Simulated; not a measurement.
**Ti2Al3Ni: further runs on a relaxed guess**

Aim: for this structure of Ti2Al3Ni, fit an equation of state.

Method: DFT PBE, scalar-relativistic, plane waves, PAW.

3 further runs of the same task are left out: 2 that didn't finish, 1 set aside as unsound or not needed.

## (1) The starting structure

It takes space group P4/mmm (No. 123, tetragonal). The conventional cell has a = 2.842 Å, b = 2.842 Å, c = 11.013 Å, α = 90.00°, β = 90.00°, γ = 90.00°. Ti (site symmetry 4mm) has 8 Al at 2.83 to 2.85 Å and 4 Ti at 2.84 Å as nearest neighbours. Around Al (site symmetry 4mm) lie 4 Ni at 2.50 Å and 4 Ti at 2.83 Å and 5 Al at 2.84 to 2.97 Å. Al (site symmetry 4/mmm) has 4 Al at 2.84 Å and 8 Ti at 2.85 Å as nearest neighbours. Around Ni (site symmetry 4/mmm) lie 8 Al at 2.50 Å and 4 Ni at 2.84 Å.

As a file:

```
CELL_PARAMETERS angstrom
2.84244 0.00000 0.00000
0.00000 2.84244 0.00000
0.00000 0.00000 11.01347
ATOMIC_POSITIONS crystal
Ti 0.00000 0.00000 0.68395
Ti 0.00000 0.00000 0.31605
Al 0.50000 0.50000 0.86534
Al 0.50000 0.50000 0.13466
Al 0.50000 0.50000 0.50000
Ni 0.00000 0.00000 0.00000
```

The cell was relaxed beforehand at this level, from a generated guess; it is a trial structure. At a tolerance of 0.05 Å it has space group P4/mmm (No. 123); it has 14.83 Å³/atom, an uncorrected energy of -0.50 eV/atom over the elements and, on its mesh, gap none (metal).

## (2) The cell scaled to 0.97 of its volume

Contents of input.yaml:

```yaml
crystal:
  lattice:
    - [2.8137245887, 0.0, 0.0]
    - [0.0, 2.8137245887, 0.0]
    - [0.0, 0.0, 10.9022140655]
  atoms:
    - { symbol: Ti, position: [0.0, 0.0, 0.683949345] }
    - { symbol: Ti, position: [0.0, 0.0, 0.316050655] }
    - { symbol: Al, position: [0.5, 0.5, 0.8653378495] }
    - { symbol: Al, position: [0.5, 0.5, 0.1346621505] }
    - { symbol: Al, position: [0.5, 0.5, 0.5] }
    - { symbol: Ni, position: [0.0, 0.0, 0.0] }
basis:
  ecutwfc: 420
kpoints:
  mp_grid: { grid: [14, 14, 4] }
hamiltonian:
  xc: pbe
scf:
  occupations: { method: gaussian, width: 0.1 }
output:
  forces: true
  stress: true
  eigenvalues: true
  write_density: true
  write_potential: true
  elf: true
  volumetric_format: npy
relax:
  adjacent_minimum: "off"
  f_tol: 0.01
  max_steps: 30
  cell: { stress_tol: 0.1, fix: [volume] }
```

Command:

```bash
> dft run input.yaml --threads 1 --pin off --max-ram 2560MiB --backend cpu --events-out ev --progress --plain --runs-dir out
```

Output:

```text
Warning: RAYON_NUM_THREADS=1 ignored (pool sized by the plan → 1); use --threads N
Engine: dft, x86_64-unknown-linux-gnu
Pseudopotentials: kind: paw
Pseudopotential: Ti, paw, valence charge 12, recommended cutoff 420 eV (normal), Ti.paw
Pseudopotential: Al, paw, valence charge 3, recommended cutoff 420 eV (normal), Al.paw
Pseudopotential: Ni, paw, valence charge 18, recommended cutoff 420 eV (normal), Ni.paw
Functional definition: PBE
  parameter kappa = 0.804
  parameter beta = 0.06672455060314922
  exchange = pbe_x(kappa = kappa, mu = beta*pi^2/3)
  correlation = pbe_c(beta = beta)
Crystal: 6 atoms, lattice volume = 86.313 Å³
Basis set: ecut = 420 eV, 1705 PW (Γ), exchange–correlation on 40×40×150 points (8 copies of the dense FFT grid, shifted against one another)
Bands: 32, of which v1, the nominal top of the filled ones, is band 26 counted from 1 (25 counted from 0)
Symmetry: 16 space group operations
Space group: P4/mmm (ITA 123), of the structure as read, at distance tolerance 4.4e-5 Å
k-points: 108 of 784
Non-local potential: Ti, projectors of the file, l = 0: 3, l = 1: 2, l = 2: 3, l = 3: 1
Non-local potential: Al, projectors of the file, l = 0: 2, l = 1: 2, l = 2: 1
Non-local potential: Ni, projectors of the file, l = 0: 3, l = 1: 2, l = 2: 3, l = 3: 1
PAW form: soft (Blöchl's): semilocal exchange-correlation on the pseudo side does not see the compensation charge
PAW one-centre angular grid: Ti, 590 points (default); XC on 64 Gauss nodes
PAW one-centre angular grid: Al, 110 points (default); XC on 64 Gauss nodes
PAW one-centre angular grid: Ni, 590 points (default); XC on 64 Gauss nodes
Initial density: superposition of atomic densities (neutral atoms: chi_scale 0, normalization atom), corrected by the library's trained network
Initial wavefunctions: pseudopotential atomic-orbital guess
Functional: x = pbe(κ = 0.804, μ = 0.2195149727645171), c = pbe(β = 0.06672455060314922)
SCF iter   1: F=—  HF=-12454.564341 eV  |F-HF|=—  |Δ(HF+E_count)|=         —  Δρ=9.74e-3  dr2=3.56e-1  ethr=1.77e-3  ⟨swp⟩=6.5  Hψ=14475  notcnv=0
preconditioner: auto → Kerker (q_TF=auto, 2.499 Å⁻¹)  [metal: Δε(μ)=0.006 eV  Ē_g=4.495 eV  σ=0.100 eV  W_gap=0.03  n_scr=20 (ndim 8)  ℏωp=20.8 eV  f_vac=0.000  D(μ)=3.02/eV (n_scr^D=28)]
SCF iter   2: F=—  HF=-12454.554343 eV  |F-HF|=—  |Δ(HF+E_count)|=   1.00e-2  Δρ=4.69e-3  dr2=1.21e-1  ethr=6.99e-4  ⟨swp⟩=1.0  Hψ=4323  notcnv=0
SCF iter   3: F=—  HF=-12454.549050 eV  |F-HF|=—  |Δ(HF+E_count)|=   5.29e-3  Δρ=7.22e-4  dr2=5.90e-3  ethr=2.38e-4  ⟨swp⟩=1.1  Hψ=3339  notcnv=0  defer=7
SCF iter   4: F=—  HF=-12454.548681 eV  |F-HF|=—  |Δ(HF+E_count)|=   3.69e-4  Δρ=2.10e-4  dr2=2.15e-4  ethr=1.16e-5  ⟨swp⟩=1.2  Hψ=3364  notcnv=0  defer=7
SCF iter   5: F=—  HF=-12454.548658 eV  |F-HF|=—  |Δ(HF+E_count)|=   2.33e-5  Δρ=1.72e-4  dr2=2.01e-5  ethr=4.21e-7  ⟨swp⟩=2.0  Hψ=4471  notcnv=0  defer=7
SCF iter   6: F=—  HF=-12454.548784 eV  |F-HF|=—  |Δ(HF+E_count)|=   1.26e-4  Δρ=1.27e-4  dr2=1.49e-5  ethr=3.94e-8  ⟨swp⟩=2.1  Hψ=5762  notcnv=0  defer=14
SCF iter   7: F=—  HF=-12454.548783 eV  |F-HF|=—  |Δ(HF+E_count)|=   8.66e-7  Δρ=2.69e-5  dr2=6.27e-7  ethr=2.92e-8  ⟨swp⟩=1.5  Hψ=3391  notcnv=0  defer=14
SCF iter   8: F=-12454.548783 eV  HF=-12454.548783 eV  |F-HF|=4.58e-8  |Δ(HF+E_count)|=   1.35e-7  Δρ=7.18e-6  dr2=3.75e-8  ethr=1.96e-10  ⟨swp⟩=11.6  Hψ=23216  notcnv=0
SCF 1 converged in 8 iterations: F = -12454.548783 eV  dr2 = 3.75e-8
relax step   1: F+E_penalty+E_count = -12454.54878260 eV  Δ(F+E_penalty+E_count) = +0.000e0 eV  max|allowed force component| = 5.601e-2 eV/Å  Δτ_max = 0.0000 Å  P = +4.114 GPa  Ω = 86.313 Å³  fix = [volume]  reactions: volume +4.114 GPa  (8 SCF iters, dr2 threshold 1.00e-7 eV, accepted)
Initial density: handed on by an earlier stage of this run
Initial wavefunctions: those handed on with the density
iter 1 solved again at ethr=1.30e-5 eV; its pass at ethr=3.10e-3 eV (dr2=6.61e-3 eV) is discarded
SCF iter   1: F=—  HF=-12454.549496 eV  |F-HF|=—  |Δ(HF+E_count)|=         —  Δρ=9.79e-4  dr2=6.64e-3  ethr=1.30e-5  ⟨swp⟩=1.0  Hψ=13429  notcnv=0
preconditioner: auto → Kerker (q_TF=auto, 2.499 Å⁻¹)  [metal: Δε(μ)=0.019 eV  Ē_g=4.566 eV  σ=0.100 eV  W_gap=0.11  n_scr=20 (ndim 8)  ℏωp=20.8 eV  f_vac=0.000  D(μ)=3.15/eV (n_scr^D=28)]
SCF iter   2: F=—  HF=-12454.549302 eV  |F-HF|=—  |Δ(HF+E_count)|=   1.94e-4  Δρ=4.83e-4  dr2=2.72e-3  ethr=1.30e-5  ⟨swp⟩=1.0  Hψ=3456  notcnv=0
SCF iter   3: F=—  HF=-12454.549142 eV  |F-HF|=—  |Δ(HF+E_count)|=   1.60e-4  Δρ=2.45e-4  dr2=1.71e-4  ethr=5.33e-6  ⟨swp⟩=1.1  Hψ=3473  notcnv=0
SCF iter   4: F=—  HF=-12454.549263 eV  |F-HF|=—  |Δ(HF+E_count)|=   1.21e-4  Δρ=1.35e-4  dr2=1.06e-5  ethr=3.35e-7  ⟨swp⟩=1.6  Hψ=3548  notcnv=0
SCF iter   5: F=—  HF=-12454.549262 eV  |F-HF|=—  |Δ(HF+E_count)|=   1.55e-6  Δρ=2.00e-5  dr2=4.88e-7  ethr=2.08e-8  ⟨swp⟩=2.0  Hψ=4508  notcnv=0
SCF iter   6: F=-12454.549262 eV  HF=-12454.549262 eV  |F-HF|=5.41e-8  |Δ(HF+E_count)|=   1.11e-7  Δρ=6.47e-6  dr2=6.81e-8  ethr=3.84e-10  ⟨swp⟩=8.8  Hψ=21889  notcnv=0
SCF 2 converged in 6 iterations: F = -12454.549262 eV  dr2 = 6.81e-8
relax step   2: F+E_penalty+E_count = -12454.54926169 eV  Δ(F+E_penalty+E_count) = -4.791e-4 eV  max|allowed force component| = 2.141e-2 eV/Å  Δτ_max = 0.0059 Å  P = +4.064 GPa  Ω = 86.313 Å³  energy of the carried Pulay correction = +1.175e-15 eV  fix = [volume]  reactions: volume +4.064 GPa  (6 SCF iters, dr2 threshold 1.96e-7 eV, accepted)
iter 1 solved again at ethr=8.81e-7 eV; its pass at ethr=3.10e-3 eV (dr2=4.50e-4 eV) is discarded
SCF iter   1: F=—  HF=-12454.549199 eV  |F-HF|=—  |Δ(HF+E_count)|=         —  Δρ=3.72e-4  dr2=4.52e-4  ethr=8.81e-7  ⟨swp⟩=1.0  Hψ=13397  notcnv=0
preconditioner: auto → Kerker (q_TF=auto, 2.499 Å⁻¹)  [metal: Δε(μ)=0.013 eV  Ē_g=4.570 eV  σ=0.100 eV  W_gap=0.07  n_scr=20 (ndim 8)  ℏωp=20.8 eV  f_vac=0.000  D(μ)=3.13/eV (n_scr^D=28)]
SCF iter   2: F=—  HF=-12454.549189 eV  |F-HF|=—  |Δ(HF+E_count)|=   1.08e-5  Δρ=1.38e-4  dr2=1.35e-4  ethr=8.81e-7  ⟨swp⟩=1.0  Hψ=3456  notcnv=0
SCF iter   3: F=—  HF=-12454.549181 eV  |F-HF|=—  |Δ(HF+E_count)|=   7.90e-6  Δρ=9.10e-5  dr2=1.94e-5  ethr=2.65e-7  ⟨swp⟩=1.0  Hψ=3456  notcnv=0
SCF iter   4: F=—  HF=-12454.549308 eV  |F-HF|=—  |Δ(HF+E_count)|=   1.27e-4  Δρ=3.23e-5  dr2=9.35e-7  ethr=3.80e-8  ⟨swp⟩=1.3  Hψ=3486  notcnv=0
SCF iter   5: F=—  HF=-12454.549307 eV  |F-HF|=—  |Δ(HF+E_count)|=   1.20e-7  Δρ=4.75e-6  dr2=7.86e-8  ethr=1.83e-9  ⟨swp⟩=2.0  Hψ=4447  notcnv=0
SCF iter   6: F=-12454.549307 eV  HF=-12454.549307 eV  |F-HF|=1.33e-8  |Δ(HF+E_count)|=   1.07e-8  Δρ=2.15e-6  dr2=1.47e-8  ethr=5.62e-11  ⟨swp⟩=6.3  Hψ=17962  notcnv=0
SCF 3 converged in 6 iterations: F = -12454.549307 eV  dr2 = 1.47e-8
relax step   3: F+E_penalty+E_count = -12454.54930737 eV  Δ(F+E_penalty+E_count) = -4.569e-5 eV  max|allowed force component| = 9.784e-4 eV/Å  Δτ_max = 0.0021 Å  P = +4.049 GPa  Ω = 86.313 Å³  energy of the carried Pulay correction = +9.944e-16 eV  fix = [volume]  reactions: volume +4.049 GPa  (6 SCF iters, dr2 threshold 2.86e-8 eV, accepted)
Initial wavefunctions: pseudopotential atomic-orbital guess (no wavefunctions were taken with the density)
iter 1 solved again at ethr=8.21e-7 eV; its pass at ethr=3.10e-3 eV (dr2=4.19e-4 eV) is discarded
SCF iter   1: F=—  HF=-12454.549181 eV  |F-HF|=—  |Δ(HF+E_count)|=         —  Δρ=3.78e-6  dr2=7.34e-9  ethr=8.21e-7  ⟨swp⟩=2.3  Hψ=21586  notcnv=0
eigensolver tolerance schedule: the retry pair's looser diagonalisation over-reported the residual by 57081.42 of it (diagonalisation noise at an unbounded share of the residual, at the tolerance the schedule requests for it); recorded, not acted on — ethr = c·dr2/N_el stays at c = 1.0e-1
preconditioner: auto → Kerker (q_TF=auto, 2.499 Å⁻¹)  [metal: Δε(μ)=0.009 eV  Ē_g=4.573 eV  σ=0.100 eV  W_gap=0.05  n_scr=20 (ndim 8)  ℏωp=20.8 eV  f_vac=0.000  D(μ)=3.14/eV (n_scr^D=28)]
SCF iter   2: F=—  HF=-12454.549308 eV  |F-HF|=—  |Δ(HF+E_count)|=   1.27e-4  Δρ=1.64e-6  dr2=1.10e-8  ethr=1.44e-11  ⟨swp⟩=3.0  Hψ=8942  notcnv=0
SCF iter   3: F=—  HF=-12454.549308 eV  |F-HF|=—  |Δ(HF+E_count)|=  2.15e-10  Δρ=1.28e-6  dr2=7.63e-9  ethr=1.44e-11  ⟨swp⟩=1.0  Hψ=3456  notcnv=0
SCF iter   4: F=—  HF=-12454.549308 eV  |F-HF|=—  |Δ(HF+E_count)|=  4.51e-10  Δρ=1.35e-6  dr2=9.27e-10  ethr=1.44e-11  ⟨swp⟩=1.9  Hψ=3845  notcnv=0
iter 5 did not close the SCF: its close was put off for the readings that it lacked (scf_convergence_deferred on its scf_iter line)
SCF iter   5: F=-12454.549308 eV  HF=-12454.549308 eV  |F-HF|=1.20e-10  |Δ(HF+E_count)|=  9.46e-11  Δρ=1.31e-7  dr2=1.22e-10  ethr=1.82e-12  ⟨swp⟩=2.0  Hψ=4386  notcnv=0
SCF iter   6: F=-12454.549308 eV  HF=-12454.549308 eV  |F-HF|=3.64e-12  |Δ(HF+E_count)|=  1.46e-11  Δρ=2.71e-8  dr2=5.45e-12  ethr=1.00e-12  ⟨swp⟩=4.1  Hψ=15429  notcnv=0
SCF 4 converged in 6 iterations: F = -12454.549308 eV  dr2 = 5.45e-12
relax step   4: F+E_penalty+E_count = -12454.54930759 eV  Δ(F+E_penalty+E_count) = -2.211e-7 eV  max|allowed force component| = 9.753e-4 eV/Å  Δτ_max = 0.0000 Å  P = +4.049 GPa  Ω = 86.313 Å³  fix = [volume]  reactions: volume +4.049 GPa  stress off target by 1.83e-2 GPa on what of the cell is left free  SCF on the basis re-selected at this cell (its energy is not comparable with the rows above)  (6 SCF iters)
basis re-selected at this cell: Δ(F+E_penalty+E_count) = -2.211e-7 eV, ΔP = -0.000 GPa vs the last step (what re-selecting the basis moved, of the pressure what is left beyond the Pulay correction that the steps carried, after the strain that the cell walked since its last selection, with what the two solves' SCF thresholds leave and, on support functions, any second-order correction that the steps lacked; it is no measure of the basis error at this ecutwfc). This SCF's stress stands 1.83e-2 GPa from its target on what of the cell is left free (relax.cell.stress_tol is 1.00e-1 GPa) and its largest allowed force component is 9.75e-4 eV/Å (relax.f_tol is 1.00e-2 eV/Å): within both
SCF converged after 6 iterations
Free energy (F): -12454.549308 eV
Harris-Foulkes:  -12454.549308 eV  (|F-HF|=3.64e-12)
Internal energy: -12454.533601 eV  (E = F + TS)
E sigma→0 (E₀):  -12454.541454 eV
Entropy (-TS):   -0.015707 eV (-2.618 meV/atom)
Fermi energy:    12.208374 eV
--- Per-component energies (eV) ---
  E_band       = -667.400072
  E_kinetic    = 907.242272
  E_local      = -7750.003047  (includes V_loc(G=0)·N_el)
  E_nonlocal   = 686.057637
  E_hartree    = 3410.283384
  E_xc         = -403.130815
  E_vxc        = -445.668760  (∫ρ·V_xc dr)
  E_paw        = -5131.600718  (= ΣΔE_a)
  E_vpaw       = -885.595818  (= ΣTr[D̂ρ^β])
  E_aug_tail   = 0.000761  (compensation charges beyond the density's cutoff)
  E_ewald      = -4173.383075
  E_smearing   = -0.015707  (= −TS)
  E_closure    = -0.000000  (closes the sum)
  Σ components = -12454.549308   (vs F -12454.549308, Δ=0.00e0)
--- Forces (eV/Å), atoms counted from 1 ---
  atom   1  Ti    -0.00000000     0.00000000    -0.00031889
  atom   2  Ti     0.00000000     0.00000000     0.00031889
  atom   3  Al     0.00000000     0.00000000    -0.00097533
  atom   4  Al    -0.00000000     0.00000000     0.00097533
  atom   5  Al    -0.00000000    -0.00000000     0.00000000
  atom   6  Ni    -0.00000000     0.00000000     0.00000000
  max |Σ_I F_I| component: 1.08e-19 eV/Å
--- Stress (GPa, compression-positive) ---
        4.040092      -0.000000       0.000000
       -0.000000       4.040092       0.000000
        0.000000       0.000000       4.067502
  P = ⅓ Tr σ = 4.0492 GPa (40.492 kbar)
--- Band table (eV; the first three rows and the last of 108) ---
  k-point 0: bands = ["-91.1415", "-51.5830", "-51.5256", "-51.5256", "-44.3313", "-44.3309", "-20.7639", "-20.7531", "-20.2923", "-20.2923", "-20.2919", "-20.2919", "1.8644", "3.6733", "4.0419", "7.2852", "8.0278", "9.1217", "9.6973", "10.2986", "10.2986", "10.7836", "11.3668", "11.4571", "11.9999", "12.5397", "13.8522", "14.0607", "14.0607", "14.2821", "14.2821", "15.5679"]
  k-point 1: bands = ["-91.1415", "-51.5830", "-51.5256", "-51.5256", "-44.3313", "-44.3309", "-20.7639", "-20.7531", "-20.2923", "-20.2923", "-20.2919", "-20.2919", "1.8818", "3.4225", "4.3971", "6.7946", "8.5058", "9.1218", "9.6981", "10.2986", "10.2986", "10.7836", "11.3633", "11.4607", "11.7531", "12.6676", "13.8171", "14.0711", "14.0711", "14.2701", "14.2701", "15.5679"]
  k-point 2: bands = ["-91.1415", "-51.5830", "-51.5256", "-51.5256", "-44.3313", "-44.3309", "-20.7639", "-20.7531", "-20.2923", "-20.2923", "-20.2919", "-20.2919", "1.9003", "3.2797", "4.6782", "6.4302", "8.8398", "9.1218", "9.6995", "10.2986", "10.2986", "10.7836", "11.3600", "11.4641", "11.5325", "12.7521", "13.7828", "14.0829", "14.0829", "14.2566", "14.2566", "15.5679"]
  k-point 107: bands = ["-91.1376", "-51.5778", "-51.5528", "-51.5528", "-44.2119", "-44.2116", "-20.7153", "-20.7153", "-20.7145", "-20.7145", "-20.6414", "-20.6347", "7.4206", "8.6379", "8.6379", "9.0030", "9.4266", "9.8288", "9.9282", "9.9282", "10.2899", "10.2899", "11.2990", "11.9633", "12.4427", "12.4427", "12.8071", "12.8071", "13.2183", "14.3709", "14.6488", "15.1933"]
--- Relaxed structure (3 steps of the walk, 3 accepted, 1 SCFs on fresh bases) ---
  F+E_penalty+E_count = -12454.54930759 eV   max|allowed force component| = 9.753e-4 eV/Å   (the final SCF, on the basis selected at the relaxed cell)
  cell:  # Å, volume = 86.3133 Å³
    - [2.814830124327903, -7.663775894351539e-36, 0.0]
    - [-7.663775894351539e-36, 2.814830124327903, 0.0]
    - [0.0, 0.0, 10.89365197212234]
  atoms:
    - { symbol: Ti, position: [-3.966045485980597e-36, -2.3952240996792934e-37, 0.6833651194900311] }
    - { symbol: Ti, position: [-3.966045485980597e-36, 2.952252960069827e-37, 0.3166348805099691] }
    - { symbol: Al, position: [0.49999999999999994, 0.49999999999999994, 0.8646895348479186] }
    - { symbol: Al, position: [0.49999999999999994, 0.49999999999999994, 0.1353104651520816] }
    - { symbol: Al, position: [0.49999999999999994, 0.49999999999999994, 0.5] }
    - { symbol: Ni, position: [-1.893898125327813e-37, 2.952252960069827e-37, -6.62985925593748e-21] }
```

It took 2.3 min on 1 thread of Intel Xeon at 2.50GHz (Skylake/Cascade Lake), shared host; peak memory 0.56 GiB.

Relaxation path:

```
step  E - E(step 1) (eV/cell)  largest force component (eV/Å)  pressure (GPa)  volume (Å³)
   1                   0.0000                          0.0560            4.11        86.31
   2                  -0.0005                          0.0214            4.06        86.31
   3                  -0.0005                          0.0010            4.05        86.31
   4                  -0.0005                          0.0010            4.05        86.31
```

Step 1 is the start. Step 4 repeats the geometry before it on a plane-wave basis chosen anew for that cell, so its energy need not be comparable with the rows above.

|  | before | after | change |
| --- | --- | --- | --- |
| a (Å) | 2.814 | 2.815 | 0.0 % |
| b (Å) | 2.814 | 2.815 | 0.0 % |
| c (Å) | 10.902 | 10.894 | -0.1 % |
| volume (Å³/atom) | 14.39 | 14.39 | 0.0 % |
| shortest distance (Å) | 2.473 | 2.477 | +0.2 % |
| space group (0.01 Å) | P4/mmm | P4/mmm | same |

The run keeps the 16 symmetry operations of the start, so it could not have lowered the symmetry.

Density in a lattice plane of the grid's cell (edges 2.81 and 10.89 Å, at 0.000 of the third edge), which holds Ti and Ni.

Ten even steps from '0' (0.14 e/Å³) to '9' (60.75 e/Å³):
```
100000
000000
000000
000000
000000
100000
100000
000000
000000
000000
000000
000000
100000
100000
000000
000000
000000
000000
100000
910001
```
Columns run along the first of these edges and rows up along the second, over one cell in 6 and 20 even steps from the bottom left corner. Atoms in the plane (fractional): Ti at (1.00, 0.68), Ti at (1.00, 0.32), Ni at (1.00, 1.00).

ELF in the same plane.

Ten even steps from '0' (0.11) to '9' (0.73):
```
321412
125752
457875
016861
631613
082328
481318
102720
137973
458985
137973
102720
481318
082328
631613
016861
457875
125752
321412
940304
```
Columns run along the first of these edges and rows up along the second, over one cell in 6 and 20 even steps from the bottom left corner. Atoms in the plane (fractional): Ti at (1.00, 0.68), Ti at (1.00, 0.32), Ni at (1.00, 1.00).

Both are smooth fields of the valence electrons: close to the nuclei they are not physical.

Outside the cores ELF peaks at 0.77 beside Al, off the lines to its neighbours, 1.1 Å from Al; 0.69 on the Al–Al line, 1.4 Å from Al.

(Part 1 of 4 ends here.)
